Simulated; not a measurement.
# Hf3ZrTe8: what a guessed cell relaxes into

Where does this trial cell of Hf3ZrTe8 go when cell and atoms are let free?

Computed with an electronic-structure code (DFT PBE, scalar-relativistic, plane waves, PAW, unless a step's input says otherwise).

1 further run of the same task is left out (it didn't finish).

### Step 1. The starting structure

The structure is trigonal, space group P-3m1 (No. 164). Conventional cell: a = 3.865 Å, b = 3.865 Å, c = 27.234 Å, α = 90.00°, β = 90.00°, γ = 120.00°. Around Zr (site symmetry -3m) lie 6 Te at 2.80 Å. Hf (site symmetry 3m) has 6 Te at 2.80 Å as nearest neighbours. Around Hf (site symmetry -3m) lie 6 Te at 2.80 Å. Te (site symmetry 3m) has 3 Hf at 2.80 Å as nearest neighbours. Around Te (site symmetry 3m) lie 3 Zr at 2.80 Å.

Structure file:

```xyz
12
Lattice="3.8653 0.0000 0.0000 -1.9326 3.3474 0.0000 0.0000 0.0000 27.2337" Properties=species:S:1:pos:R:3 pbc="T T T"
Zr    0.0000    0.0000   13.6169
Hf    0.0000    0.0000   20.4253
Hf    0.0000    0.0000    0.0000
Hf    0.0000    0.0000    6.8084
Te    0.0000    2.2316   22.1090
Te    0.0000    2.2316    1.6837
Te    0.0000    2.2316    8.4922
Te    0.0000    2.2316   15.3006
Te    1.9326    1.1158   25.5500
Te    1.9326    1.1158    5.1247
Te    1.9326    1.1158   11.9331
Te    1.9326    1.1158   18.7416
```

The start is an ordering of an alloy on its end members' structure types: elements ordered on the sites of the HfTe2 type, Hf/Zr on Hf (P-3m1, No. 164).

### Step 2. The guess as it stands, on a coarse mesh

The input, input.yaml:

```yaml
crystal:
  lattice:
    - [3.86527182, 0.0, 0.0]
    - [-1.93263591, 3.34742359, 0.0]
    - [0.0, 0.0, 27.23373713]
  atoms:
    - { symbol: Zr, position: [0.0, 0.0, 0.5] }
    - { symbol: Hf, position: [0.0, 0.0, 0.75] }
    - { symbol: Hf, position: [0.0, 0.0, 0.0] }
    - { symbol: Hf, position: [0.0, 0.0, 0.25] }
    - { symbol: Te, position: [0.33333333, 0.66666667, 0.81182516] }
    - { symbol: Te, position: [0.33333333, 0.66666667, 0.06182516] }
    - { symbol: Te, position: [0.33333333, 0.66666667, 0.31182516] }
    - { symbol: Te, position: [0.33333333, 0.66666667, 0.56182516] }
    - { symbol: Te, position: [0.66666667, 0.33333333, 0.93817484] }
    - { symbol: Te, position: [0.66666667, 0.33333333, 0.18817484] }
    - { symbol: Te, position: [0.66666667, 0.33333333, 0.43817484] }
    - { symbol: Te, position: [0.66666667, 0.33333333, 0.68817484] }
basis:
  ecutwfc: 420
kpoints:
  mp_grid: { grid: [6, 6, 1] }
hamiltonian:
  xc: pbe
scf:
  occupations: { method: gaussian, width: 0.1 }
  lower_state_search: "off"
output:
  forces: true
  stress: true
  eigenvalues: true
```

The run is started by

```bash
dft run input.yaml --threads 1 --pin off --max-ram 2560MiB --backend cpu --events-out ev --progress --plain --runs-dir out
```

The program printed, shortened:

```text
[...]
SCF converged after 7 iterations
Free energy (F): -107196.664048 eV
[...]
E sigma→0 (E₀):  -107196.651493 eV
Entropy (-TS):   -0.025111 eV (-2.093 meV/atom)
Fermi energy:    11.283912 eV
[...]
--- Forces (eV/Å), atoms counted from 1 ---
  atom   1  Zr     0.00000000     0.00000000     0.00000000
  atom   2  Hf    -0.00000000     0.00000000    -0.01302803
  atom   3  Hf    -0.00000000    -0.00000000     0.00000000
  atom   4  Hf     0.00000000     0.00000000     0.01302803
  atom   5  Te     0.00000000     0.00000000     1.38675575
  atom   6  Te     0.00000000    -0.00000000     1.38432206
  atom   7  Te    -0.00000000    -0.00000000     1.38964272
  atom   8  Te     0.00000000     0.00000000     1.61252329
[...]
--- Stress (GPa, compression-positive) ---
        7.358924       0.000000       0.000000
        0.000000       7.358924       0.000000
        0.000000      -0.000000       9.219811
  P = ⅓ Tr σ = 7.9792 GPa (79.792 kbar)
--- Band table (eV; the first three rows and the last of 7) ---
[...]
```

Wall time 29 s (1 thread of Intel Xeon at 2.70GHz, shared host); peak memory 0.78 GiB.

From the probe: pressure 8.0 GPa, largest force 1.61 eV/Å, gap on this mesh none (metal). A cheap, loose relaxation comes first.

### Step 3. A loose first relaxation

input.yaml, as its differences from that of step 2:

```diff
@@ -31 +31,6 @@
   eigenvalues: true
+relax:
+  adjacent_minimum: "off"
+  f_tol: 0.04
+  max_steps: 70
+  cell: { stress_tol: 0.4 }
```

The run is started by

```bash
dft run input.yaml --threads 1 --pin off --max-ram 2560MiB --backend cpu --events-out ev --progress --plain --runs-dir out
```

The program printed:

```text
Warning: RAYON_NUM_THREADS=1 ignored (pool sized by the plan → 1); use --threads N
Engine: dft, x86_64-unknown-linux-gnu
Pseudopotentials: kind: paw
Pseudopotential: Zr, paw, valence charge 12, recommended cutoff 420 eV (normal), Zr.paw
Pseudopotential: Hf, paw, valence charge 26, recommended cutoff 420 eV (normal), Hf.paw
Pseudopotential: Te, paw, valence charge 16, recommended cutoff 420 eV (normal), Te.paw
Functional definition: PBE
  parameter kappa = 0.804
  parameter beta = 0.06672455060314922
  exchange = pbe_x(kappa = kappa, mu = beta*pi^2/3)
  correlation = pbe_c(beta = beta)
Crystal: 12 atoms, lattice volume = 352.369 Å³
Basis set: ecut = 420 eV, 6943 PW (Γ), exchange–correlation on 54×54×384 points (8 copies of the dense FFT grid, shifted against one another)
Bands: 131, of which v1, the nominal top of the filled ones, is band 109 counted from 1 (108 counted from 0)
Symmetry: 12 space group operations
Space group: P-3m1 (ITA 164), of the structure as read, at distance tolerance 7.1e-5 Å
k-points: 7 of 36
Non-local potential: Zr, projectors of the file, l = 0: 3, l = 1: 2, l = 2: 2, l = 3: 2
Non-local potential: Hf, projectors of the file, l = 0: 3, l = 1: 2, l = 2: 2, l = 3: 3
Non-local potential: Te, projectors of the file, l = 0: 2, l = 1: 2, l = 2: 2, l = 3: 2
PAW form: soft (Blöchl's): semilocal exchange-correlation on the pseudo side does not see the compensation charge
PAW one-centre angular grid: Zr, 590 points (default); XC on 64 Gauss nodes
PAW one-centre angular grid: Hf, 590 points (default); XC on 64 Gauss nodes
PAW one-centre angular grid: Te, 590 points (default); XC on 64 Gauss nodes
Initial density: superposition of atomic densities (neutral atoms: chi_scale 0, normalization atom), corrected by the library's trained network
Initial wavefunctions: pseudopotential atomic-orbital guess
Functional: x = pbe(κ = 0.804, μ = 0.2195149727645171), c = pbe(β = 0.06672455060314922)
SCF iter   1: F=—  HF=-107196.660194 eV  |F-HF|=—  |Δ(HF+E_count)|=         —  Δρ=1.35e-3  dr2=5.46e-3  ethr=1.77e-3  ⟨swp⟩=6.0  Hψ=3226  notcnv=0  defer=9
preconditioner: auto → LDOS  [metal: Δε(μ)=0.064 eV  Ē_g=10.827 eV  σ=0.100 eV  W_gap=0.33  n_scr=110 (ndim 8)  ℏωp=20.4 eV  f_vac=0.072  D(μ)=5.12/eV (n_scr^D=14)  β→1.0]
SCF iter   2: F=—  HF=-107196.664101 eV  |F-HF|=—  |Δ(HF+E_count)|=   3.91e-3  Δρ=4.02e-4  dr2=2.06e-3  ethr=2.50e-6  ⟨swp⟩=2.7  Hψ=1863  notcnv=0  defer=12
SCF iter   3: F=—  HF=-107196.663941 eV  |F-HF|=—  |Δ(HF+E_count)|=   1.60e-4  Δρ=1.85e-4  dr2=2.78e-4  ethr=9.44e-7  ⟨swp⟩=2.0  Hψ=1543  notcnv=0  defer=12
SCF iter   4: F=—  HF=-107196.663896 eV  |F-HF|=—  |Δ(HF+E_count)|=   4.52e-5  Δρ=6.06e-5  dr2=1.35e-5  ethr=1.28e-7  ⟨swp⟩=2.0  Hψ=1542  notcnv=0  defer=12
SCF iter   5: F=—  HF=-107196.664048 eV  |F-HF|=—  |Δ(HF+E_count)|=   1.52e-4  Δρ=1.57e-5  dr2=8.84e-7  ethr=6.18e-9  ⟨swp⟩=2.0  Hψ=1572  notcnv=0  defer=12
SCF iter   6: F=—  HF=-107196.664048 eV  |F-HF|=—  |Δ(HF+E_count)|=   2.82e-7  Δρ=6.22e-6  dr2=3.14e-7  ethr=4.59e-11  ⟨swp⟩=11.9  Hψ=4669  notcnv=0
SCF iter   7: F=-107196.664048 eV  HF=-107196.664048 eV  |F-HF|=4.07e-9  |Δ(HF+E_count)|=   1.30e-8  Δρ=1.98e-6  dr2=1.95e-8  ethr=4.59e-11  ⟨swp⟩=2.9  Hψ=3291  notcnv=0
SCF 1 converged in 7 iterations: F = -107196.664048 eV  dr2 = 1.95e-8
relax step   1: F+E_penalty+E_count = -107196.66404813 eV  Δ(F+E_penalty+E_count) = +0.000e0 eV  max|allowed force component| = 1.613e0 eV/Å  Δτ_max = 0.0000 Å  P = +7.979 GPa  Ω = 352.369 Å³  (7 SCF iters, dr2 threshold 1.00e-7 eV, accepted)
[... 17 lines left out ...]
relax step   2: F+E_penalty+E_count = -107196.89838301 eV  Δ(F+E_penalty+E_count) = -2.343e-1 eV  max|allowed force component| = 1.223e0 eV/Å  Δτ_max = 0.1927 Å  P = -4.528 GPa  Ω = 390.618 Å³  energy of the carried Pulay correction = -6.995e-3 eV  (11 SCF iters, dr2 threshold 1.20e-6 eV, accepted)
[... 13 lines left out ...]
relax step   3: F+E_penalty+E_count = -107197.53861339 eV  Δ(F+E_penalty+E_count) = -6.402e-1 eV  max|allowed force component| = 5.706e-2 eV/Å  Δτ_max = 0.1956 Å  P = -1.143 GPa  Ω = 402.584 Å³  energy of the carried Pulay correction = -9.038e-3 eV  (8 SCF iters, dr2 threshold 1.20e-6 eV, accepted)
[... 13 lines left out ...]
relax step   4: F+E_penalty+E_count = -107197.63931234 eV  Δ(F+E_penalty+E_count) = -1.007e-1 eV  max|allowed force component| = 6.129e-2 eV/Å  Δτ_max = 0.0255 Å  P = +0.064 GPa  Ω = 388.625 Å³  energy of the carried Pulay correction = -6.648e-3 eV  (8 SCF iters, dr2 threshold 1.20e-6 eV, accepted)
[... 11 lines left out ...]
relax step   5: F+E_penalty+E_count = -107197.64377266 eV  Δ(F+E_penalty+E_count) = -4.460e-3 eV  max|allowed force component| = 7.427e-3 eV/Å  Δτ_max = 0.0094 Å  P = +0.073 GPa  Ω = 388.911 Å³  energy of the carried Pulay correction = -6.698e-3 eV  (6 SCF iters, dr2 threshold 2.35e-7 eV, accepted)
[... 10 lines left out ...]
relax step   6: F+E_penalty+E_count = -107197.64993193 eV  Δ(F+E_penalty+E_count) = -6.159e-3 eV  max|allowed force component| = 7.756e-3 eV/Å  Δτ_max = 0.0000 Å  P = +0.068 GPa  Ω = 388.911 Å³  stress off target by 6.89e-2 GPa  SCF on the basis re-selected at this cell (its energy is not comparable with the rows above)  (6 SCF iters)
basis re-selected at this cell: Δ(F+E_penalty+E_count) = -6.159e-3 eV, ΔP = -0.005 GPa vs the last step (what re-selecting the basis moved, of the pressure what is left beyond the Pulay correction that the steps carried, after the strain that the cell walked since its last selection, with what the two solves' SCF thresholds leave and, on support functions, any second-order correction that the steps lacked; it is no measure of the basis error at this ecutwfc). This SCF's stress stands 6.89e-2 GPa from its target on what of the cell is left free (relax.cell.stress_tol is 4.00e-1 GPa) and its largest allowed force component is 7.76e-3 eV/Å (relax.f_tol is 4.00e-2 eV/Å): within both
SCF converged after 6 iterations
Free energy (F): -107197.649932 eV
Harris-Foulkes:  -107197.649932 eV  (|F-HF|=1.12e-9)
Internal energy: -107197.627698 eV  (E = F + TS)
E sigma→0 (E₀):  -107197.638815 eV
Entropy (-TS):   -0.022234 eV (-1.853 meV/atom)
Fermi energy:    9.832959 eV
--- Per-component energies (eV) ---
  E_band       = -2811.017444
  E_kinetic    = 3034.745763
  E_local      = -40198.751512  (includes V_loc(G=0)·N_el)
  E_nonlocal   = -6134.607955
  E_hartree    = 20575.053763
  E_xc         = -2052.143560
  E_vxc        = -1817.507794  (∫ρ·V_xc dr)
  E_paw        = -61033.458823  (= ΣΔE_a)
  E_vpaw       = 1155.000019  (= ΣTr[D̂ρ^β])
  E_aug_tail   = -0.001558  (compensation charges beyond the density's cutoff)
  E_ewald      = -21388.463816
  E_smearing   = -0.022234  (= −TS)
  E_closure    = 0.000000  (closes the sum)
  Σ components = -107197.649932   (vs F -107197.649932, Δ=0.00e0)
--- Forces (eV/Å), atoms counted from 1 ---
  atom   1  Zr     0.00000000     0.00000000     0.00000000
  atom   2  Hf     0.00000000     0.00000000    -0.00104702
  atom   3  Hf    -0.00000000    -0.00000000     0.00000000
  atom   4  Hf    -0.00000000    -0.00000000     0.00104702
  atom   5  Te    -0.00000000    -0.00000000    -0.00739708
  atom   6  Te     0.00000000    -0.00000000    -0.00775577
  atom   7  Te    -0.00000000    -0.00000000    -0.00645955
  atom   8  Te     0.00000000    -0.00000000     0.00340504
  atom   9  Te     0.00000000     0.00000000     0.00775577
  atom  10  Te    -0.00000000     0.00000000     0.00739708
  atom  11  Te     0.00000000     0.00000000    -0.00340504
  atom  12  Te    -0.00000000     0.00000000     0.00645955
  max |Σ_I F_I| component: 4.63e-18 eV/Å
--- Stress (GPa, compression-positive) ---
        0.068877      -0.000000      -0.000000
        0.000000       0.068877      -0.000000
       -0.000000      -0.000000       0.066211
  P = ⅓ Tr σ = 0.0680 GPa (0.680 kbar)
--- Band table (eV; the first three rows and the last of 7) ---
  k-point 0: bands = ["-53.1062", "-53.1029", "-53.1029", "-39.7561", "-26.5650", "-26.5650", "-26.5646", "-26.5646", "-26.5646", "-26.5646", "-26.5619", "-26.5619", "-26.5581", "-26.5581", "-26.5581", "-26.5581", "-26.5448", "-26.5448", "-26.5448", "-26.5448", "-26.5437", "-26.5437", "-26.5432", "-26.5432", "-26.5385", "-26.5385", "-26.5385", "-26.5385", "-26.5349", "-26.5349", "-26.5332", "-26.5327", "-26.5280", "-26.5280", "-26.4390", "-26.4390", "-26.4375", "-26.4375", "-26.4192", "-26.4192", "-26.4186", "-26.4186", "-26.4086", "-26.4080", "-21.7144", "-21.7120", "-21.7120", "-21.7084", "-21.7084", "-21.7046", "-21.7046", "-21.7046", "-21.7046", "-17.7689", "-17.7269", "-17.7269", "-3.1010", "-3.0974", "-3.0974", "-3.0789", "-3.0784", "-3.0757", "-3.0757", "-3.0748", "-3.0748", "-3.0655", "-3.0655", "-3.0623", "-3.0623", "-3.0623", "-3.0623", "-3.0604", "-3.0604", "-3.0572", "-3.0572", "-3.0572", "-3.0572", "-2.1982", "-2.1399", "-2.0825", "-1.7490", "-1.2734", "-1.1313", "-1.0870", "-0.9093", "4.9215", "5.2440", "5.4171", "6.0011", "7.5734", "7.7894", "7.7894", "7.8022", "7.8022", "7.8110", "7.8110", "7.9297", "7.9297", "8.4906", "8.5159", "9.5051", "10.1019", "10.1019", "10.1503", "10.1503", "10.1811", "10.1811", "10.3115", "10.3115", "10.5640", "10.5953", "10.5953", "10.7573", "10.7573", "10.7633", "10.7633", "10.7658", "10.7658", "10.9460", "10.9814", "11.1152", "13.5956", "13.5956", "13.8283", "13.8283", "13.9029", "13.9029", "14.0170", "14.0170", "14.0251", "14.3479"]
[... 3 lines left out ...]
--- Relaxed structure (5 steps of the walk, 5 accepted, 1 SCFs on fresh bases) ---
  F+E_penalty+E_count = -107197.64993193 eV   max|allowed force component| = 7.756e-3 eV/Å   (the final SCF, on the basis selected at the relaxed cell)
  cell:  # Å, volume = 388.9114 Å³
    - [3.963515189640215, 0.0, -1.7565881870493708e-35]
    - [-1.9817575948201076, 3.432504842513923, -3.885617043634113e-33]
    - [-1.2376480400318758e-34, -3.168378982481602e-32, 28.586368247435093]
  atoms:
    - { symbol: Zr, position: [-7.750073603843184e-34, -5.258031826525571e-34, 0.5] }
    - { symbol: Hf, position: [8.221947420799416e-34, 1.1187301758566617e-35, 0.7489637461125471] }
    - { symbol: Hf, position: [9.756205947688332e-34, 3.1803900713634988e-34, -3.4502862326069986e-20] }
    - { symbol: Hf, position: [-7.338970270582742e-34, 8.790022810301105e-35, 0.25103625388745293] }
    - { symbol: Te, position: [0.3333333333333333, 0.6666666666666666, 0.8112787721110334] }
    - { symbol: Te, position: [0.3333333333333333, 0.6666666666666666, 0.06227619148349969] }
    - { symbol: Te, position: [0.3333333333333333, 0.6666666666666666, 0.31326522478654806] }
    - { symbol: Te, position: [0.3333333333333333, 0.6666666666666666, 0.5631087680318334] }
    - { symbol: Te, position: [0.6666666666666666, 0.3333333333333333, 0.9377238085165004] }
    - { symbol: Te, position: [0.6666666666666666, 0.3333333333333333, 0.18872122788896675] }
    - { symbol: Te, position: [0.6666666666666666, 0.3333333333333333, 0.43689123196816676] }
    - { symbol: Te, position: [0.6666666666666666, 0.3333333333333333, 0.6867347752134519] }
```

It took 3.9 min on 1 thread of Intel Xeon at 2.70GHz, shared host; peak memory 0.85 GiB.

The steps of the relaxation:

| step | E - E(step 1) (eV/cell) | largest force component (eV/Å) | pressure (GPa) | volume (Å³) |
| --- | --- | --- | --- | --- |
| 1 | 0.0000 | 1.6125 | 7.98 | 352.37 |
| 2 | -0.2343 | 1.2233 | -4.53 | 390.62 |
| 3 | -0.8746 | 0.0571 | -1.14 | 402.58 |
| 4 | -0.9753 | 0.0613 | 0.06 | 388.62 |
| 5 | -0.9797 | 0.0074 | 0.07 | 388.91 |
| 6 | -0.9859 | 0.0078 | 0.07 | 388.91 |

Step 1 is the start. Step 6 repeats the geometry before it on a plane-wave basis chosen anew for that cell, so its energy need not be comparable with the rows above.

|  | before | after | change |
| --- | --- | --- | --- |
| a (Å) | 3.865 | 3.964 | +2.5 % |
| b (Å) | 3.865 | 3.964 | +2.5 % |
| c (Å) | 27.234 | 28.586 | +5.0 % |
| volume (Å³/atom) | 29.36 | 32.41 | +10.4 % |
| shortest distance (Å) | 2.796 | 2.898 | +3.7 % |
| space group (0.01 Å) | P-3m1 | P-3m1 | same |

The end holds layers, chains or molecules that no bond joins, and this functional has no dispersion term, so the space between them comes out too large.

Forces and stress were held to the start's 12 operations: a distortion of lower symmetry was not tested.

### Step 4. Spin check on a coarse mesh

The input, input.yaml:

```yaml
crystal:
  lattice:
    - [3.9635151896, 0.0, 0.0]
    - [-1.9817575948, 3.4325048425, 0.0]
    - [0.0, 0.0, 28.5863682474]
  atoms:
    - { symbol: Zr, position: [0.0, 0.0, 0.5], spin: 1.0 }
    - { symbol: Hf, position: [0.0, 0.0, 0.7489637461] }
    - { symbol: Hf, position: [0.0, 0.0, 0.0] }
    - { symbol: Hf, position: [0.0, 0.0, 0.2510362539] }
    - { symbol: Te, position: [0.3333333333, 0.6666666667, 0.8112787721] }
    - { symbol: Te, position: [0.3333333333, 0.6666666667, 0.0622761915] }
    - { symbol: Te, position: [0.3333333333, 0.6666666667, 0.3132652248] }
    - { symbol: Te, position: [0.3333333333, 0.6666666667, 0.563108768] }
    - { symbol: Te, position: [0.6666666667, 0.3333333333, 0.9377238085] }
    - { symbol: Te, position: [0.6666666667, 0.3333333333, 0.1887212279] }
    - { symbol: Te, position: [0.6666666667, 0.3333333333, 0.436891232] }
    - { symbol: Te, position: [0.6666666667, 0.3333333333, 0.6867347752] }
basis:
  ecutwfc: 420
kpoints:
  mp_grid: { grid: [6, 6, 1] }
hamiltonian:
  xc: pbe
scf:
  occupations: { method: gaussian, width: 0.1 }
  lower_state_search: "off"
output:
  forces: true
  stress: true
  eigenvalues: true
  populations: true
magnetization:
  spin_polarized: true
```

The run is started by

```bash
dft run input.yaml --threads 1 --pin off --max-ram 2560MiB --backend cpu --events-out ev --progress --plain --runs-dir out
```

The program printed, shortened:

```text
[...]
SCF converged after 22 iterations
Magnetization: 0.0000 μB (109.0000 up, 109.0000 down)
Absolute magnetization: 0.0001 μB (∫|ρ↑−ρ↓|, with the PAW one-centre terms)
Spin contamination: 0.0000 ħ² per cell (⟨S²⟩ above its minimum at these occupations)
[...]
Free energy (F): -107197.649932 eV
[...]
E sigma→0 (E₀):  -107197.638815 eV
Entropy (-TS):   -0.022234 eV (-1.853 meV/atom)
Fermi energy:    9.832959 eV
[...]
--- Forces (eV/Å), atoms counted from 1 ---
  atom   1  Zr     0.00000000     0.00000000     0.00000000
  atom   2  Hf     0.00000000     0.00000000    -0.00103668
  atom   3  Hf     0.00000000     0.00000000     0.00000000
  atom   4  Hf     0.00000000    -0.00000000     0.00103668
  atom   5  Te     0.00000000    -0.00000000    -0.00740439
  atom   6  Te     0.00000000    -0.00000000    -0.00776389
  atom   7  Te     0.00000000    -0.00000000    -0.00646888
  atom   8  Te     0.00000000    -0.00000000     0.00340492
[...]
--- Stress (GPa, compression-positive) ---
        0.068894       0.000000       0.000000
        0.000000       0.068894       0.000000
       -0.000000       0.000000       0.066227
  P = ⅓ Tr σ = 0.0680 GPa (0.680 kbar)
--- Band table (eV; the first three rows and the last of 14) ---
[...]
--- Löwdin populations: 12 sites ---
  site symbol       q [e]    m [muB]
     0     Zr     11.5493     0.0000
     1     Hf     25.5686     0.0000
     2     Hf     25.5691     0.0000
     3     Hf     25.5686     0.0000
     4     Te     16.1357    -0.0000
     5     Te     16.1347    -0.0000
     6     Te     16.1253    -0.0000
     7     Te     16.1610    -0.0000
     8     Te     16.1347    -0.0000
     9     Te     16.1357    -0.0000
    10     Te     16.1610    -0.0000
    11     Te     16.1253    -0.0000
  spilling = 0.002894 (of n_electrons = 218.000000)
```

Run time: 1.9 min. Hardware: 1 thread of Intel Xeon at 2.70GHz, shared host; peak memory 1.2 GiB.

Per atom:

| atom | Löwdin electrons |
| --- | --- |
| Zr1 | 11.55 |
| Hf2 | 25.57 |
| Hf3 | 25.57 |
| Hf4 | 25.57 |
| Te5 | 16.14 |
| Te6 | 16.13 |
| Te7 | 16.13 |
| Te8 | 16.16 |
| Te9 | 16.13 |
| Te10 | 16.14 |
| Te11 | 16.16 |
| Te12 | 16.13 |

The Löwdin counts miss 0.63 of the 218 electrons, which the atomic orbitals do not span, so they are no charges.

The same cell is solved with trial moments on Zr. The largest site moment that stays is 0.00 μB and the cell's total 0.00 μB. The workflow keeps spin only above 0.25 μB on a site, so the next run goes without spin.

[end of part 1 of 2]
